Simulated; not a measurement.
**Ge started on a Cs site and Cs started on a Ca site in perovskite CsCaF3, 40 atoms, charge 0**

Wanted: geometry and frontier levels of the defect cell, compared across PBEsol, HSE06 and r²SCAN.

Method: density functional theory, PAW datasets, plane waves.

## Step 1: The starting cell

40 atoms (8 Cs, 1 Ge, 7 Ca, 24 F); a = 8.989 Å, b = 8.989 Å, c = 8.989 Å, α = 90.00°, β = 90.00°, γ = 90.00°. All atoms were shaken off their sites by about 0.02 Å along each axis. Defect site 1: (0.500, 0.500, 0.500). Defect site 2: (0.250, 0.250, 0.250).

The runs, in order: (2) PBEsol relaxation at the single k point (¼, ¼, ¼), on 8 threads of Arm Neoverse-V2; (3) HSE06 single point at the single k point (¼, ¼, ¼), on 8 threads of Arm Neoverse-V2; (4) r²SCAN single point at the single k point (¼, ¼, ¼), on 8 threads of Arm Neoverse-V2.

## Step 2: Relaxation of the positions (PBEsol)

in.yaml reads:

```yaml
crystal:
  lattice:
    - [8.988828, 0.000000, 0.000000]
    - [0.000000, 8.988828, 0.000000]
    - [0.000000, 0.000000, 8.988828]
  atoms:
    - { symbol: Cs, position: [0.000385, 0.998656, 0.996100] }
    - { symbol: Cs, position: [0.998741, 0.002231, 0.499526] }
    - { symbol: Cs, position: [0.997007, 0.501220, 0.999990] }
    - { symbol: Cs, position: [0.997619, 0.499345, 0.499198] }
    - { symbol: Cs, position: [0.504225, 0.994426, 0.001608] }
    - { symbol: Cs, position: [0.497146, 0.997484, 0.501683] }
    - { symbol: Cs, position: [0.502644, 0.499247, 0.006539] }
    - { symbol: Cs, position: [0.251128, 0.251818, 0.250781] }
    - { symbol: Ge, position: [0.501575, 0.503680, 0.500734] }
    - { symbol: Ca, position: [0.247658, 0.246605, 0.748906] }
    - { symbol: Ca, position: [0.253913, 0.751882, 0.251965] }
    - { symbol: Ca, position: [0.248697, 0.746225, 0.750805] }
    - { symbol: Ca, position: [0.753523, 0.250866, 0.251611] }
    - { symbol: Ca, position: [0.747764, 0.251192, 0.748259] }
    - { symbol: Ca, position: [0.749559, 0.745611, 0.251740] }
    - { symbol: Ca, position: [0.750379, 0.751901, 0.749694] }
    - { symbol: F, position: [0.251378, 0.253619, 0.003212] }
    - { symbol: F, position: [0.250755, 0.252065, 0.503501] }
    - { symbol: F, position: [0.252521, 0.751695, 0.998798] }
    - { symbol: F, position: [0.250984, 0.753540, 0.500634] }
    - { symbol: F, position: [0.751969, 0.249204, 0.002280] }
    - { symbol: F, position: [0.755454, 0.250170, 0.499628] }
    - { symbol: F, position: [0.751660, 0.749825, 0.000957] }
    - { symbol: F, position: [0.746902, 0.750112, 0.498713] }
    - { symbol: F, position: [0.000170, 0.252201, 0.249493] }
    - { symbol: F, position: [0.996147, 0.251377, 0.748214] }
    - { symbol: F, position: [0.997978, 0.751695, 0.251127] }
    - { symbol: F, position: [0.000103, 0.744095, 0.748840] }
    - { symbol: F, position: [0.496786, 0.244287, 0.251856] }
    - { symbol: F, position: [0.501795, 0.244512, 0.752792] }
    - { symbol: F, position: [0.499833, 0.752062, 0.252476] }
    - { symbol: F, position: [0.498283, 0.750281, 0.750863] }
    - { symbol: F, position: [0.251023, 0.997890, 0.251972] }
    - { symbol: F, position: [0.247576, 0.999222, 0.751517] }
    - { symbol: F, position: [0.250941, 0.500797, 0.249735] }
    - { symbol: F, position: [0.248731, 0.496501, 0.747744] }
    - { symbol: F, position: [0.752655, 0.001684, 0.251598] }
    - { symbol: F, position: [0.748012, 0.997711, 0.752537] }
    - { symbol: F, position: [0.752726, 0.502678, 0.251563] }
    - { symbol: F, position: [0.754538, 0.501306, 0.746543] }
  symmetry: { detect: false }
kpoints:
  mp_grid: { grid: [1, 1, 1], shift: [0.25, 0.25, 0.25] }
hamiltonian:
  xc: pbesol
scf:
  occupations: { method: fermi_dirac, width: 0.01 }
relax:
  f_tol: 0.03
  max_steps: 80
  escape_saddle: false
  adjacent_minimum: "off"
output:
  forces: true
  eigenvalues: true
  populations: true
```

Command:

```bash
> dft run in.yaml --threads 8 --pin off --max-ram 13300MiB --runs-dir r --events-out ev --progress --plain
```

Log:

```text
Pseudopotentials: kind: paw
Functional definition: PBEsol
  exchange = pbesol_x
  correlation = pbesol_c
Crystal: 40 atoms, lattice volume = 726.289 Å³
Basis set: ecut = 420 eV, 14147 PW (Γ), exchange–correlation on 128×128×128 points (8 copies of the dense FFT grid, shifted against one another)
Bands: 202, of which v1, the nominal top of the filled ones, is band 162 counted from 1 (161 counted from 0)
Symmetry: 1 space group operations
k-points: 1
Non-local potential: Cs, projectors of the file, l = 0: 3, l = 1: 2, l = 2: 2, l = 3: 2
Non-local potential: Ge, projectors of the file, l = 0: 2, l = 1: 2, l = 2: 3, l = 3: 1
Non-local potential: Ca, projectors of the file, l = 0: 3, l = 1: 2, l = 2: 2
Non-local potential: F, projectors of the file, l = 0: 2, l = 1: 2, l = 2: 1
PAW form: soft (Blöchl's): semilocal exchange-correlation on the pseudo side does not see the compensation charge
PAW frozen core: Cs, regenerated for the run's functional, and the local potential with it (the file was generated under x = pbe(κ = 0.804, μ = 0.2195149727645171), c = pbe(β = 0.06672455060314922))
PAW frozen core: Ge, regenerated for the run's functional, and the local potential with it (the file was generated under x = pbe(κ = 0.804, μ = 0.2195149727645171), c = pbe(β = 0.06672455060314922))
PAW frozen core: Ca, regenerated for the run's functional, and the local potential with it (the file was generated under x = pbe(κ = 0.804, μ = 0.2195149727645171), c = pbe(β = 0.06672455060314922))
PAW frozen core: F, regenerated for the run's functional, and the local potential with it (the file was generated under x = pbe(κ = 0.804, μ = 0.2195149727645171), c = pbe(β = 0.06672455060314922))
PAW one-centre angular grid: Cs, 194 points (default); XC on 64 Gauss nodes
PAW one-centre angular grid: Ge, 590 points (default); XC on 64 Gauss nodes
PAW one-centre angular grid: Ca, 110 points (default); XC on 64 Gauss nodes
PAW one-centre angular grid: F, 110 points (default); XC on 64 Gauss nodes
Initial density: superposition of atomic densities (neutral atoms: chi_scale 0, normalization atom), corrected by the library's trained network
Initial wavefunctions: pseudopotential atomic-orbital guess
Functional: x = pbesol(κ = 0.804, μ = 0.12345679012345678), c = pbesol(β = 0.046)
SCF iter   1: F=—  HF=-80762.812779 eV  |F-HF|=—  |Δ(HF+E_count)|=         —  Δρ=1.21e-2  dr2=1.96e0  ethr=1.77e-3  ⟨swp⟩=9.0  Hψ=981  notcnv=0  defer=2
preconditioner: auto → Resta (q_TF=auto, 2.385 Å⁻¹)  ε∞=3.2  [insulator: Δε(μ)=0.669 eV  Ē_g=15.944 eV  σ=0.010 eV  W_gap=1.00  n_scr=170 (ndim 8)  ℏωp=23.9 eV  f_vac=0.027  D(μ)=0.00/eV (n_scr^D=0)  ε∞_Penn≈3.2]
SCF iter   2: F=—  HF=-80762.924772 eV  |F-HF|=—  |Δ(HF+E_count)|=   1.12e-1  Δρ=4.04e-2  dr2=4.46e1  ethr=6.04e-4  ⟨swp⟩=3.0  Hψ=337  notcnv=0  defer=36  recentre
SCF iter   3: F=—  HF=-80762.725281 eV  |F-HF|=—  |Δ(HF+E_count)|=   1.99e-1  Δρ=9.40e-3  dr2=1.79e0  ethr=6.04e-4  ⟨swp⟩=3.0  Hψ=269  notcnv=0  defer=36
SCF iter   4: F=—  HF=-80762.589574 eV  |F-HF|=—  |Δ(HF+E_count)|=   1.36e-1  Δρ=6.89e-3  dr2=1.34e0  ethr=5.53e-4  ⟨swp⟩=1.0  Hψ=233  notcnv=0  defer=32
SCF iter   5: F=—  HF=-80762.397658 eV  |F-HF|=—  |Δ(HF+E_count)|=   1.92e-1  Δρ=2.88e-3  dr2=7.62e-2  ethr=4.14e-4  ⟨swp⟩=3.0  Hψ=270  notcnv=0  defer=34
SCF iter   6: F=—  HF=-80762.559526 eV  |F-HF|=—  |Δ(HF+E_count)|=   1.62e-1  Δρ=2.38e-2  dr2=1.57e1  ethr=2.35e-5  ⟨swp⟩=3.0  Hψ=329  notcnv=0  defer=36
SCF iter   7: F=—  HF=-80762.435015 eV  |F-HF|=—  |Δ(HF+E_count)|=   1.25e-1  Δρ=5.48e-3  dr2=6.78e-1  ethr=2.35e-5  ⟨swp⟩=3.0  Hψ=302  notcnv=0  defer=36
SCF iter   8: F=—  HF=-80762.407716 eV  |F-HF|=—  |Δ(HF+E_count)|=   2.73e-2  Δρ=4.06e-3  dr2=4.21e-1  ethr=2.35e-5  ⟨swp⟩=4.0  Hψ=243  notcnv=0  defer=34
SCF iter   9: F=—  HF=-80762.386295 eV  |F-HF|=—  |Δ(HF+E_count)|=   2.14e-2  Δρ=2.17e-3  dr2=1.27e-1  ethr=2.35e-5  ⟨swp⟩=2.0  Hψ=171  notcnv=0  defer=34
SCF iter  10: F=—  HF=-80762.380964 eV  |F-HF|=—  |Δ(HF+E_count)|=   5.33e-3  Δρ=9.94e-4  dr2=2.75e-2  ethr=2.35e-5  ⟨swp⟩=2.0  Hψ=169  notcnv=0  defer=34
SCF iter  11: F=—  HF=-80762.380995 eV  |F-HF|=—  |Δ(HF+E_count)|=   3.13e-5  Δρ=1.02e-3  dr2=2.86e-2  ethr=8.48e-6  ⟨swp⟩=1.0  Hψ=168  notcnv=0  defer=34
SCF iter  12: F=—  HF=-80762.380215 eV  |F-HF|=—  |Δ(HF+E_count)|=   7.80e-4  Δρ=6.20e-4  dr2=1.07e-2  ethr=8.48e-6  ⟨swp⟩=1.0  Hψ=168  notcnv=0  defer=34
SCF iter  13: F=—  HF=-80762.376701 eV  |F-HF|=—  |Δ(HF+E_count)|=   3.51e-3  Δρ=1.64e-4  dr2=7.49e-4  ethr=3.31e-6  ⟨swp⟩=1.0  Hψ=202  notcnv=0  defer=34
SCF iter  14: F=—  HF=-80762.376677 eV  |F-HF|=—  |Δ(HF+E_count)|=   2.44e-5  Δρ=6.66e-5  dr2=1.21e-4  ethr=2.31e-7  ⟨swp⟩=1.0  Hψ=168  notcnv=0  defer=34
SCF iter  15: F=-80762.376669 eV  HF=-80762.376672 eV  |F-HF|=3.05e-6  |Δ(HF+E_count)|=   4.53e-6  Δρ=1.40e-5  dr2=3.48e-6  ethr=6.94e-9  ⟨swp⟩=12.0  Hψ=973  notcnv=0
SCF 1 converged in 15 iterations: F = -80762.376669 eV  dr2 = 3.48e-6
relax step   1: F+E_penalty+E_count = -80762.37666895 eV  Δ(F+E_penalty+E_count) = +0.000e0 eV  max|allowed force component| = 4.520e0 eV/Å  Δτ_max = 0.0000 Å  (15 SCF iters, dr2 threshold 2.25e-5 eV, accepted)
Initial density: handed on by an earlier stage of this run
Initial wavefunctions: those handed on with the density
iter 1 solved again at ethr=5.50e-4 eV; its pass at ethr=3.10e-3 eV (dr2=1.78e0 eV) is discarded
SCF iter   1: F=—  HF=-80766.116559 eV  |F-HF|=—  |Δ(HF+E_count)|=         —  Δρ=1.32e-2  dr2=1.79e0  ethr=5.50e-4  ⟨swp⟩=1.0  Hψ=832  notcnv=0  defer=7
preconditioner: auto → Resta (q_TF=auto, 2.385 Å⁻¹)  ε∞=3.2  [insulator: Δε(μ)=2.239 eV  Ē_g=16.117 eV  σ=0.010 eV  W_gap=1.00  n_scr=170 (ndim 8)  ℏωp=23.9 eV  f_vac=0.025  D(μ)=0.00/eV (n_scr^D=0)  ε∞_Penn≈3.2]
SCF iter   2: F=—  HF=-80765.614297 eV  |F-HF|=—  |Δ(HF+E_count)|=   5.02e-1  Δρ=6.25e-3  dr2=3.89e-1  ethr=5.50e-4  ⟨swp⟩=3.0  Hψ=270  notcnv=0  defer=7
[... from here the SCF cycle lines were not kept, up to the last twenty ...]
relax step   2: F+E_penalty+E_count = -80765.47709033 eV  Δ(F+E_penalty+E_count) = -3.100e0 eV  max|allowed force component| = 1.443e0 eV/Å  Δτ_max = 0.1949 Å  (7 SCF iters, dr2 threshold 1.00e-4 eV, accepted)
preconditioner: auto → Resta (q_TF=auto, 2.385 Å⁻¹)  ε∞=3.2  [insulator: Δε(μ)=2.971 eV  Ē_g=16.069 eV  σ=0.010 eV  W_gap=1.00  n_scr=170 (ndim 8)  ℏωp=23.9 eV  f_vac=0.026  D(μ)=0.00/eV (n_scr^D=0)  ε∞_Penn≈3.2]
relax step   3: F+E_penalty+E_count = -80766.63709676 eV  Δ(F+E_penalty+E_count) = -1.160e0 eV  max|allowed force component| = 8.179e-1 eV/Å  Δτ_max = 0.1980 Å  (6 SCF iters, dr2 threshold 1.00e-4 eV, accepted)
[... from here on, the SCF cycles and remarks between the steps are left out ...]
relax step   4: F+E_penalty+E_count = -80767.45913013 eV  Δ(F+E_penalty+E_count) = -8.220e-1 eV  max|allowed force component| = 1.036e0 eV/Å  Δτ_max = 0.1950 Å  (7 SCF iters, dr2 threshold 6.82e-5 eV, accepted)
relax step   5: F+E_penalty+E_count = -80768.60179854 eV  Δ(F+E_penalty+E_count) = -1.143e0 eV  max|allowed force component| = 1.165e0 eV/Å  Δτ_max = 0.1949 Å  (6 SCF iters, dr2 threshold 1.00e-4 eV, accepted)
relax step   6: F+E_penalty+E_count = -80769.68098471 eV  Δ(F+E_penalty+E_count) = -1.079e0 eV  max|allowed force component| = 1.022e0 eV/Å  Δτ_max = 0.1968 Å  (7 SCF iters, dr2 threshold 1.00e-4 eV, accepted)
relax step   7: F+E_penalty+E_count = -80770.13520070 eV  Δ(F+E_penalty+E_count) = -4.542e-1 eV  max|allowed force component| = 2.027e0 eV/Å  Δτ_max = 0.1948 Å  (6 SCF iters, dr2 threshold 1.00e-4 eV, accepted)
relax step   8: F+E_penalty+E_count = -80770.56547328 eV  Δ(F+E_penalty+E_count) = -4.303e-1 eV  max|allowed force component| = 6.837e-1 eV/Å  Δτ_max = 0.2000 Å  (6 SCF iters, dr2 threshold 1.00e-4 eV, accepted)
relax step   9: F+E_penalty+E_count = -80770.72443298 eV  Δ(F+E_penalty+E_count) = -1.590e-1 eV  max|allowed force component| = 1.750e-1 eV/Å  Δτ_max = 0.2000 Å  (6 SCF iters, dr2 threshold 5.32e-5 eV, accepted)
relax step  10: F+E_penalty+E_count = -80770.84678469 eV  Δ(F+E_penalty+E_count) = -1.224e-1 eV  max|allowed force component| = 2.533e-1 eV/Å  Δτ_max = 0.2000 Å  (7 SCF iters, dr2 threshold 2.00e-6 eV, accepted)
relax step  11: F+E_penalty+E_count = -80770.95707425 eV  Δ(F+E_penalty+E_count) = -1.103e-1 eV  max|allowed force component| = 3.094e-1 eV/Å  Δτ_max = 0.1950 Å  (7 SCF iters, dr2 threshold 4.20e-6 eV, accepted)
relax step  12: F+E_penalty+E_count = -80771.01661251 eV  Δ(F+E_penalty+E_count) = -5.954e-2 eV  max|allowed force component| = 1.300e-1 eV/Å  Δτ_max = 0.2000 Å  (6 SCF iters, dr2 threshold 9.58e-5 eV, accepted)
relax step  13: F+E_penalty+E_count = -80771.02297499 eV  Δ(F+E_penalty+E_count) = -6.362e-3 eV  max|allowed force component| = 1.200e-1 eV/Å  Δτ_max = 0.2000 Å  (7 SCF iters, dr2 threshold 2.98e-6 eV, accepted)
relax step  14: F+E_penalty+E_count = -80771.03184030 eV  Δ(F+E_penalty+E_count) = -8.865e-3 eV  max|allowed force component| = 4.577e-2 eV/Å  Δτ_max = 0.0818 Å  (7 SCF iters, dr2 threshold 2.54e-6 eV, accepted)
relax step  15: F+E_penalty+E_count = -80771.03267976 eV  Δ(F+E_penalty+E_count) = -8.395e-4 eV  max|allowed force component| = 8.394e-2 eV/Å  Δτ_max = 0.0478 Å  (7 SCF iters, accepted)
relax step  16: F+E_penalty+E_count = -80771.03332065 eV  Δ(F+E_penalty+E_count) = -6.409e-4 eV  max|allowed force component| = 1.570e-2 eV/Å  Δτ_max = 0.0127 Å  (5 SCF iters, dr2 threshold 1.02e-6 eV, accepted)
iter 1 solved again at ethr=2.75e-10 eV; its pass at ethr=3.10e-3 eV (dr2=8.92e-7 eV) is discarded
SCF iter   1: F=—  HF=-80771.033964 eV  |F-HF|=—  |Δ(HF+E_count)|=         —  Δρ=1.31e-5  dr2=9.25e-7  ethr=2.75e-10  ⟨swp⟩=2.0  Hψ=535  notcnv=0
preconditioner: auto → Resta (q_TF=auto, 2.385 Å⁻¹)  ε∞=3.1  [insulator: Δε(μ)=5.565 eV  Ē_g=16.829 eV  σ=0.010 eV  W_gap=1.00  n_scr=170 (ndim 8)  ℏωp=24.3 eV  f_vac=0.055  D(μ)=0.00/eV (n_scr^D=0)  ε∞_Penn≈3.1]
SCF iter   2: F=—  HF=-80771.033321 eV  |F-HF|=—  |Δ(HF+E_count)|=   6.43e-4  Δρ=7.73e-6  dr2=4.15e-7  ethr=2.75e-10  ⟨swp⟩=2.0  Hψ=328  notcnv=0
SCF iter   3: F=—  HF=-80771.033321 eV  |F-HF|=—  |Δ(HF+E_count)|=   1.02e-7  Δρ=4.09e-6  dr2=1.37e-7  ethr=1.28e-10  ⟨swp⟩=2.0  Hψ=309  notcnv=0
SCF iter   4: F=-80771.033321 eV  HF=-80771.033321 eV  |F-HF|=5.50e-9  |Δ(HF+E_count)|=   8.64e-8  Δρ=1.71e-6  dr2=1.33e-8  ethr=3.09e-11  ⟨swp⟩=5.0  Hψ=701  notcnv=0
SCF 17 converged in 4 iterations: F = -80771.033321 eV  dr2 = 1.33e-8
relax step  17: F+E_penalty+E_count = -80771.03332082 eV  Δ(F+E_penalty+E_count) = -1.665e-7 eV  max|allowed force component| = 1.569e-2 eV/Å  Δτ_max = 0.0000 Å  (4 SCF iters, accepted)
SCF converged after 4 iterations
Free energy (F): -80771.033321 eV
Harris-Foulkes:  -80771.033321 eV  (|F-HF|=5.50e-9)
Internal energy: -80771.033321 eV  (E = F + TS)
E sigma→0 (E₀):  -80771.033321 eV
Fermi energy:    6.774647 eV
--- Per-component energies (eV) ---
  E_band       = -2026.408276
  E_kinetic    = 8178.797558
  E_local      = -25800.721038  (includes V_loc(G=0)·N_el)
  E_nonlocal   = 2888.483287
  E_hartree    = 9975.601836
  E_xc         = -4320.564837
  E_vxc        = -4734.165564  (∫ρ·V_xc dr)
  E_paw        = -52347.092372  (= ΣΔE_a)
  E_vpaw       = -2510.054905  (= ΣTr[D̂ρ^β])
  E_aug_tail   = 0.049292  (compensation charges beyond the density's cutoff)
  E_ewald      = -19349.508446
  E_core_change = 3.921400  (= ΣΔE_core)
  E_smearing   = -0.000000  (= −TS)
  E_closure    = 0.000000  (closes the sum)
  Σ components = -80771.033321   (vs F -80771.033321, Δ=0.00e0)
--- Forces (eV/Å), atoms counted from 1 ---
  atom   1  Cs     0.00190425     0.00315565     0.00766676
  atom   2  Cs     0.00404109     0.00894576    -0.00828696
  atom   3  Cs     0.00037382    -0.00347489     0.00759889
  atom   4  Cs    -0.00275124    -0.00607930    -0.00531355
  atom   5  Cs    -0.00260296     0.00717947     0.00446470
  atom   6  Cs     0.00154628    -0.00070274     0.00060674
  atom   7  Cs    -0.00085993    -0.00349876     0.00494011
  atom   8  Cs    -0.00413129    -0.00060348     0.00560690
  atom   9  Ge     0.00584376    -0.01569000    -0.01106181
  atom  10  Ca    -0.00251444    -0.00360862     0.00424731
  atom  11  Ca    -0.00502178    -0.00826096    -0.01160465
  atom  12  Ca    -0.00400001     0.00717912     0.01112128
  atom  13  Ca     0.00732796     0.00021519    -0.00210436
  atom  14  Ca     0.00171628     0.00256744     0.00170829
  atom  15  Ca     0.01002753    -0.00098572     0.00146027
  atom  16  Ca    -0.00122990    -0.00269649    -0.00352156
  atom  17  F      0.00513281    -0.00055951    -0.01348070
  atom  18  F     -0.00003945     0.00415956     0.00333515
  atom  19  F      0.00528062    -0.00173337    -0.00588982
  atom  20  F     -0.00003526     0.00840977    -0.00243104
  atom  21  F     -0.00366865    -0.00097036    -0.00782437
  atom  22  F     -0.00132471     0.00380695     0.00574315
  atom  23  F     -0.00382654     0.00069091    -0.00429697
  atom  24  F     -0.00431065    -0.00303866     0.00087591
  atom  25  F     -0.00392065     0.00435476     0.00059488
  atom  26  F     -0.00356742    -0.00040982     0.00080223
  atom  27  F      0.00046313    -0.00374595     0.00403954
  atom  28  F     -0.00114626     0.00031801    -0.00132789
  atom  29  F      0.00176226     0.00650762     0.00429678
  atom  30  F      0.00038090     0.00369064    -0.00559523
  atom  31  F      0.00117285     0.00187798     0.00359046
  atom  32  F     -0.00406653    -0.00484290    -0.00080909
  atom  33  F      0.00429433    -0.01479822     0.00505191
  atom  34  F      0.00170003    -0.00452484     0.00136858
  atom  35  F      0.00140926     0.01502583     0.00711335
  atom  36  F      0.00615687     0.00505137    -0.00658071
  atom  37  F     -0.00390828    -0.00756052    -0.00030098
  atom  38  F     -0.00084700    -0.00157035     0.00365979
  atom  39  F     -0.00370835     0.00488135     0.00311009
  atom  40  F     -0.00301231     0.00133058    -0.00252808
  max |Σ_I F_I| component: 4.53e-5 eV/Å
--- Band table (eV) ---
  k-point 0: bands = [... 150 lower levels ..., "2.6525", "2.6734", "2.7042", "2.7306", "2.7402", "2.8150", "2.8390", "2.8694", "2.9021", "3.0240", "3.1641", "3.9921", "9.5572", "10.0778", "10.2258", "10.6818", "10.9467", "11.0311", "11.0886", "11.1387", "11.3000", "11.3608", "11.4487", "11.4852", ... 28 higher levels ...]
--- Relaxed structure (17 steps of the walk, 17 accepted, 0 SCFs on fresh bases) ---
  F+E_penalty+E_count = -80771.03332082 eV   max|allowed force component| = 1.569e-2 eV/Å
  atoms:
    - { symbol: Cs, position: [-0.012329001350347542, 0.9950663455860576, 0.983980292706118] }
    - { symbol: Cs, position: [0.9778348495670143, -0.006649532270238768, 0.5097315574931077] }
[... 4 atoms left out ...]
    - { symbol: Cs, position: [0.5033601365933471, 0.5011848993351351, -0.019171751728176912] }
    - { symbol: Cs, position: [0.23931051420020152, 0.20151197293843284, 0.24434957532403384] }
    - { symbol: Ge, position: [0.44245981591336603, 0.47903614608037726, 0.45287274458832744] }
[... 7 atoms left out ...]
    - { symbol: F, position: [0.2975400369788996, 0.23696091320665477, -0.031560454542541666] }
    - { symbol: F, position: [0.2793670026916248, 0.35574685953756374, 0.5121793853461434] }
[... 6 atoms left out ...]
    - { symbol: F, position: [-0.029625103146323623, 0.302000992180775, 0.23905624730162403] }
[... 3 atoms left out ...]
    - { symbol: F, position: [0.5121775114156082, 0.294297865168708, 0.3490600567861208] }
[... 5 atoms left out ...]
    - { symbol: F, position: [0.3362458434339222, 0.504688662569127, 0.2672890028928776] }
    - { symbol: F, position: [0.2370765470468609, 0.5008376174570862, 0.7859094910229443] }
[... 4 atoms left out; the next input holds them all, rounded ...]
--- Löwdin populations: 40 sites ---
  site symbol       q [e]
     0     Cs      8.1074
     1     Cs      8.1034
     2     Cs      8.1074
     3     Cs      8.1115
     4     Cs      8.1054
     5     Cs      8.1082
     6     Cs      8.1098
     7     Cs      8.1082
     8     Ge     13.0589
     9     Ca      8.2539
    10     Ca      8.2540
    11     Ca      8.2595
    12     Ca      8.2557
    13     Ca      8.2619
    14     Ca      8.2605
    15     Ca      8.2652
    16      F      7.7708
    17      F      7.5603
    18      F      7.7662
    19      F      7.6690
    20      F      7.7674
    21      F      7.7655
    22      F      7.7667
    23      F      7.7674
    24      F      7.7711
    25      F      7.7674
    26      F      7.7670
    27      F      7.7668
    28      F      7.5984
    29      F      7.7566
    30      F      7.7598
    31      F      7.7666
    32      F      7.7717
    33      F      7.7666
    34      F      7.5655
    35      F      7.7640
    36      F      7.7676
    37      F      7.7675
    38      F      7.7556
    39      F      7.7673
  spilling = 0.007889 (of n_electrons = 324.000000)
```

It took 77 s on 8 threads of Arm Neoverse-V2, shared host; peak memory 1.2 GiB.

The walk:

```tsv
accepted step	energy change (eV)	largest force component (eV/Å)	SCF cycles
1	0.000	4.520	15
2	-3.100	1.443	7
3	-4.260	0.818	6
4	-5.082	1.036	7
5	-6.225	1.165	6
6	-7.304	1.022	7
7	-7.759	2.027	6
8	-8.189	0.684	6
9	-8.348	0.175	6
10	-8.470	0.253	7
11	-8.580	0.309	7
12	-8.640	0.130	6
13	-8.646	0.120	7
14	-8.655	0.046	7
15	-8.656	0.084	7
16	-8.657	0.016	5
17	-8.657	0.016	4
```

Largest shifts, less the median shift:

```tsv
atom	shift (Å)	dx	dy	dz
F33	1.203	-0.067	-0.514	1.086
F29	1.025	0.146	0.447	0.911
F18	0.974	0.265	0.930	0.115
F20	0.824	0.211	-0.795	0.048
F35	0.799	0.774	0.033	0.195
Ge9	0.692	-0.524	-0.224	-0.393
F17	0.527	0.423	-0.152	-0.276
F25	0.519	-0.260	0.446	-0.057
```

Distances from the placed atom Ge9:

```tsv
atom	before (Å)	after (Å)	own shift (Å)
F18	3.194	1.914	0.970
F35	3.189	1.936	0.784
F29	3.232	2.005	0.992
F20	3.181	2.303	0.818
F39	3.180	3.201	0.297
F30	3.250	3.256	0.271
F31	3.157	3.385	0.304
Ca11	3.864	3.417	0.112
```

Spacing of the frontier levels at the single k point (¼, ¼, ¼): 5.57 eV (3.992 to 9.557 eV).

[end of part 1 of 3]
